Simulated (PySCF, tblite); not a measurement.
# C₄H₁₁GeNO: geometry, infrared bands and NMR shifts

What infrared bands and NMR shifts should C₄H₁₁GeNO (`CC(C)[N]([GeH3])C=O`) show?

The runs use tblite 0.8.0 and PySCF 2.14.0, with density-fitted response routines of our own; the level of theory stands in each step. All values are computed, except where a source is named. Atoms are numbered from 0 throughout.

**1. The starting structure**

18 atoms, charge 0, multiplicity 1; geometry from: force field or distance geometry start.

Bonds of the start (Å): C0–C1 1.52, C1–C2 1.53, C1–N3 1.47, N3–Ge4 1.88, N3–C5 1.43, C5–O6 1.27, C0–H7 1.12, C0–H8 1.11, C0–H9 1.12, C1–H10 1.12, C2–H11 1.12, C2–H12 1.12, C2–H13 1.10, Ge4–H14 1.55, Ge4–H15 1.54, Ge4–H16 1.54, C5–H17 1.08.

**2. Relaxing the molecule with GFN2-xTB**

What the job is given:

```
{"job": {"kind": "relax", "xc": "GFN2-xTB", "basis": "xTB"}, "charge": 0, "multiplicity": 1}
C     -1.560300    -0.661500    -0.848200
C     -0.595100    -0.377300     0.289100
C     -1.205800     0.528100     1.361900
N      0.663700     0.198000    -0.219900
Ge     2.264600    -0.755000     0.048500
C      0.683800     1.452800    -0.899500
O      1.771600     1.935300    -1.332500
H     -1.889500     0.289700    -1.328100
H     -1.078000    -1.307700    -1.608000
H     -2.470700    -1.188500    -0.456900
H     -0.382100    -1.358400     0.789300
H     -1.538800     1.495400     0.918000
H     -2.107200     0.040000     1.820300
H     -0.473400     0.731300     2.161900
H      3.245000     0.125500     0.867500
H      2.891900    -1.071700    -1.326600
H      1.997900    -2.075100     0.802700
H     -0.226300     2.005400    -1.051100
```

Started as:

```bash
> OMP_NUM_THREADS=1 python probes_run.py task.json out
```

One launch serves the whole session: the jobs run in the order shown.

Standard output:

```text
step      E/eV     max force
  0    -628.27188    4.096
  1    -628.50957    3.814
  2    -628.62644    1.012
  3    -628.69101    1.023
  4    -628.77760    0.734
  5    -628.81048    0.539
  6    -628.85050    0.468
  7    -628.86298    0.378
  8    -628.87720    0.338
  9    -628.88568    0.244
 10    -628.89585    0.292
 11    -628.90494    0.263
 12    -628.91279    0.237
 13    -628.91742    0.165
 14    -628.92044    0.140
 15    -628.92345    0.150
 16    -628.92719    0.174
 17    -628.93060    0.160
 18    -628.93263    0.115
 19    -628.93377    0.089
 20    -628.93479    0.087
 21    -628.93585    0.089
 22    -628.93677    0.078
 23    -628.93743    0.081
 24    -628.93792    0.074
 25    -628.93833    0.056
 26    -628.93870    0.048
 27    -628.93906    0.057
 28    -628.93939    0.063
 29    -628.93963    0.041
 30    -628.93975    0.023
 31    -628.93982    0.020
 32    -628.93988    0.027
 33    -628.93995    0.027
 34    -628.94002    0.022
 35    -628.94009    0.018
 36    -628.94013    0.015
 37    -628.94017    0.016
 38    -628.94021    0.014
 39    -628.94025    0.016
 40    -628.94028    0.017
 41    -628.94031    0.019
 42    -628.94032    0.011
 43    -628.94033    0.007
```

Relaxation path: (not every step is listed)

```tsv
step	energy from step 0 (eV)	largest force (eV/Å)
0	0.0000	4.0963
1	-0.2377	3.8142
2	-0.3546	1.0117
3	-0.4191	1.0231
4	-0.5057	0.7336
5	-0.5386	0.5393
6	-0.5786	0.4683
7	-0.5911	0.3781
8	-0.6053	0.3376
11	-0.6331	0.2630
14	-0.6486	0.1401
17	-0.6587	0.1598
20	-0.6629	0.0869
23	-0.6655	0.0808
26	-0.6668	0.0480
29	-0.6677	0.0413
32	-0.6680	0.0274
35	-0.6682	0.0184
38	-0.6683	0.0144
39	-0.6684	0.0163
40	-0.6684	0.0171
41	-0.6684	0.0187
42	-0.6684	0.0110
43	-0.6685	0.0071
```

Distances of close pairs at the start and the end, largest changes first:

```tsv
bond	before (Å)	after (Å)	change (Å)
N3–C5	1.427	1.328	-0.099
Ge4–H14	1.552	1.488	-0.063
Ge4–H15	1.544	1.488	-0.056
C5–O6	1.266	1.220	-0.046
C2–H12	1.123	1.087	-0.036
Ge4–H16	1.544	1.508	-0.036
C0–H9	1.122	1.087	-0.035
C2–H11	1.115	1.087	-0.028
```

The final coordinates are the input of the step that follows.

**3. Harmonic vibrations with GFN2-xTB**

What the job is given:

```
{"job": {"kind": "ir", "xc": "GFN2-xTB", "basis": "xTB"}, "charge": 0, "multiplicity": 1}
C     -1.601367    -0.648469    -0.844733
C     -0.634116    -0.386499     0.308619
C     -1.247234     0.539608     1.357798
N      0.632445     0.129950    -0.173217
Ge     2.337335    -0.636715    -0.027899
C      0.770868     1.282196    -0.819052
O      1.878585     1.636599    -1.187079
H     -1.904368     0.283048    -1.316920
H     -1.125946    -1.278197    -1.594031
H     -2.490383    -1.154086    -0.476051
H     -0.394988    -1.345149     0.787301
H     -1.547504     1.485469     0.913163
H     -2.123586     0.071679     1.799252
H     -0.523878     0.740695     2.145441
H      3.212823     0.244446     0.791592
H      2.867597    -0.936262    -1.385696
H      2.012775    -1.909071     0.713606
H     -0.127818     1.887074    -1.003752
```

Standard output:

```text
mode    cm-1     km/mol
  1      39.0      0.00
  2     122.4      0.92
  3     164.7     12.99
  4     190.4      0.59
  5     197.2     19.99
  6     220.6      2.34
  7     251.2      0.16
  8     282.5     10.05
  9     305.1     13.10
 10     411.7     13.12
 11     433.6      0.16
 12     520.0     41.08
 13     569.0    138.11
 14     614.1     39.47
 15     656.0      3.03
 16     748.7    263.99
 17     808.9     84.43
 18     829.4    135.64
 19     905.7      8.73
 20     934.0      1.91
 21     945.5      4.71
 22     972.2      0.40
 23    1051.2     38.78
 24    1113.8     23.83
 25    1140.9     11.50
 26    1187.1     41.24
 27    1286.0     46.14
 28    1307.8      6.50
 29    1339.2     11.99
 30    1399.4      9.78
 31    1412.3     36.70
 32    1416.3     86.98
 33    1485.4      1.02
 34    1487.3      0.90
 35    1494.6      3.24
 36    1498.0      2.40
 37    1675.3    531.46
 38    1948.2    220.74
 39    2067.9    290.25
 40    2107.8    394.83
 41    2845.5    134.91
 42    2898.2     34.04
 43    3029.7     28.96
 44    3031.8     18.41
 45    3036.6      1.86
 46    3040.1     55.65
 47    3040.5     14.88
 48    3044.6     44.86
```

Which atoms move in the most intense modes:

```tsv
cm⁻¹	km/mol	atoms
569	138.1	H15 34 %, H14 34 %, N3 13 %, H16 11 %
749	264.0	H16 42 %, H15 27 %, H14 27 %
829	135.6	H16 55 %, H15 22 %, H14 22 %
1675	531.5	C5 63 %, O6 32 %
1948	220.7	H16 86 %
2068	290.2	H15 43 %, H14 43 %, H16 12 %
2108	394.8	H14 49 %, H15 49 %
2846	134.9	H17 93 %
```

**4. Shielding tensors: PBE0/pcSseg-1**

Settings changed since step 3:

```diff
@@ -1,2 +1,2 @@
-{"job": {"kind": "ir", "xc": "GFN2-xTB", "basis": "xTB"}, "charge": 0, "multiplicity": 1}
+{"job": {"kind": "nmr", "xc": "PBE0", "basis": "pcSseg-1"}, "charge": 0, "multiplicity": 1}
 C     -1.601367    -0.648469    -0.844733
```

With the program's defaults for keys left out, this is: GIAO PBE0/pcSseg-1 NMR shielding, non-relativistic, gas phase.

Standard output:

```text
coarse grid: 65632 points
cycle   1  E = -2365.0096861498  dE =  2.325e-01  |g| = 1.174e+00  |ddm| = 3.753e+00
cycle   2  E = -2364.5113291318  dE =  4.984e-01  |g| = 1.929e+00  |ddm| = 2.216e+00
cycle   3  E = -2365.1392831908  dE = -6.280e-01  |g| = 5.003e-01  |ddm| = 1.871e+00
cycle   4  E = -2365.1835859426  dE = -4.430e-02  |g| = 1.066e-01  |ddm| = 3.839e-01
cycle   5  E = -2365.1850560796  dE = -1.470e-03  |g| = 5.068e-02  |ddm| = 9.746e-02
cycle   6  E = -2365.1855574077  dE = -5.013e-04  |g| = 8.526e-03  |ddm| = 3.791e-02
cycle   7  E = -2365.1855705142  dE = -1.311e-05  |g| = 1.692e-03  |ddm| = 8.063e-03
cycle   8  E = -2365.1855711217  dE = -6.075e-07  |g| = 5.347e-04  |ddm| = 2.068e-03
final grid: 139168 points
cycle   9  E = -2365.1856446591  dE = -2.432e-08  |g| = 9.048e-04  |ddm| = 2.409e-03
cycle  10  E = -2365.1856441968  dE =  4.623e-07  |g| = 1.797e-03  |ddm| = 1.741e-03
cycle  11  E = -2365.1856448150  dE = -6.182e-07  |g| = 1.980e-04  |ddm| = 1.254e-03
cycle  12  E = -2365.1856448231  dE = -8.123e-09  |g| = 1.552e-05  |ddm| = 1.493e-04
cycle  13  E = -2365.1856448232  dE = -4.093e-11  |g| = 7.741e-06  |ddm| = 1.821e-05
converged SCF energy = -2365.1856448232

GIAO shielding tensors (ppm)
atom      isotropic    diamagn.    paramagn.     s11        s22        s33       span
  0 C      159.598     248.170     -88.572    142.584    151.766    184.445     41.860
  1 C      137.430     242.404    -104.974    119.386    131.419    161.485     42.099
  2 C      159.553     248.179     -88.626    142.528    151.698    184.432     41.904
  3 N      113.037     334.326    -221.289      9.561    138.563    190.987    181.425
  4 Ge    1482.695    2756.776   -1274.081   1396.046   1411.898   1640.140    244.094
  5 C       16.685     250.180    -233.495    -63.911     11.490    102.475    166.386
  6 O     -106.509     402.200    -508.709   -385.771   -208.334    274.579    660.350
  7 H       30.312      31.359      -1.047     27.018     28.945     34.972      7.954
  8 H       30.180      30.931      -0.751     25.838     28.951     35.751      9.913
  9 H       30.463      30.018       0.445     26.346     27.748     37.295     10.949
 10 H       28.466      33.003      -4.537     23.599     29.872     31.928      8.329
 11 H       30.315      31.359      -1.044     27.032     28.940     34.973      7.941
 12 H       30.464      30.026       0.438     26.350     27.742     37.300     10.950
 13 H       30.180      30.942      -0.762     25.835     28.967     35.739      9.904
 14 H       26.867      29.528      -2.661     20.310     21.921     38.369     18.059
 15 H       26.867      29.526      -2.658     20.309     21.920     38.373     18.063
 16 H       27.717      30.396      -2.680     21.122     24.301     37.728     16.606
 17 H       23.177      31.099      -7.922     19.610     23.797     26.124      6.514
```

It took 60 s on 1 thread of Arm Neoverse N1, shared host; peak memory 1 GiB.

Shifts follow as δ = σ(reference) − σ, with reference shieldings (ppm) from runs at the same level and on the same kind of geometry: ¹H TMS 31.72, ¹³C TMS 186.9, ¹⁵N NH3 267.7, ¹⁷O H2O 336.1, ⁷³Ge GeMe4 1331. The references are single molecules in the gas phase, so shifts against H2O, NH3, PH3, H3PO4 or CFCl3 are not on the usual liquid scales and can be off by tens of ppm. Atoms listed in one row are averaged.

```tsv
atoms	environment	σ (ppm)	δ (ppm)
C5	amide carbonyl carbon	16.7	170.2
C1	sp3 CH bonded to N	137.4	49.5
C0, C2	methyl carbon	159.6	27.3
H17	hydrogen on an amide carbonyl carbon	23.18	8.54
H14, H15, H16	hydrogen on a germanium bonded to N	27.15	4.57
H10	hydrogen on an sp3 CH bonded to N	28.47	3.25
H7, H8, H9, H11, H12, H13	hydrogen on a methyl carbon	30.32	1.40
N3	amide-type nitrogen	113.0	154.7
Ge4	germanium bonded to N, 3 H	1483	-152
O6	amide-type carbonyl oxygen	-106.5	442.6
```

The run also stored atomic charges by several schemes (e):

```tsv
atoms	Mulliken	IAO	Hirshfeld	ESP fit
C0, C2	-0.21	-0.42	-0.12	-0.55
C1	-0.12	0.01	0.03	0.42
N3	-0.81	-0.40	-0.13	-0.26
Ge4	0.48	0.62	0.35	0.33
C5	0.48	0.29	0.12	0.38
O6	-0.47	-0.50	-0.27	-0.52
```

Mayer bond orders: C0–C1 1.04, C1–C2 1.04, C1–N3 0.86, N3–Ge4 0.68, N3–C5 1.19, C5–O6 1.75.

**5. Outcome**

| quantity | value |
| --- | --- |
| strongest single infrared mode (GFN2-xTB) | 1675 cm⁻¹, 531 km/mol |
| zero-point energy (GFN2-xTB) | 87.9 kcal/mol |
| ¹³C shifts against TMS (PBE0/pcSseg-1, means over atoms taken as alike) | 170.2, 49.5, 27.3 ppm |
| ¹H shifts against TMS (PBE0/pcSseg-1, means over atoms taken as alike) | 8.54, 4.57, 3.25, 1.40 ppm |
| ¹⁵N shifts against NH3 (PBE0/pcSseg-1) | 154.7 ppm |
| ⁷³Ge shifts against GeMe4 (PBE0/pcSseg-1) | -152 ppm |
| ¹⁷O shifts against H2O (PBE0/pcSseg-1) | 442.6 ppm |

**Reading.** Over 43 steps the energy fell by 0.668 eV; of the close pairs, N3–C5 changed most, 1.427 to 1.328 Å. No mode is imaginary among the 48: a minimum at this level. The strongest single mode, at 1675 cm⁻¹, moves mainly C5 and O6. GFN2-xTB is a fitted tight-binding method: band positions and strengths are rough. Its intensities can rank the bands wrongly. C5 (amide carbonyl carbon) lies farthest downfield among carbon, at 170.2 ppm; it is a carbonyl in resonance with an O or N lone pair, the region of acids, esters and amides. At PBE0/pcSseg-1: Shielding is most anisotropic at O6 (span 660 ppm, paramagnetic term -509 ppm). Spin-orbit coupling is left out, which matters for shieldings and couplings at and beside the heavy atoms.
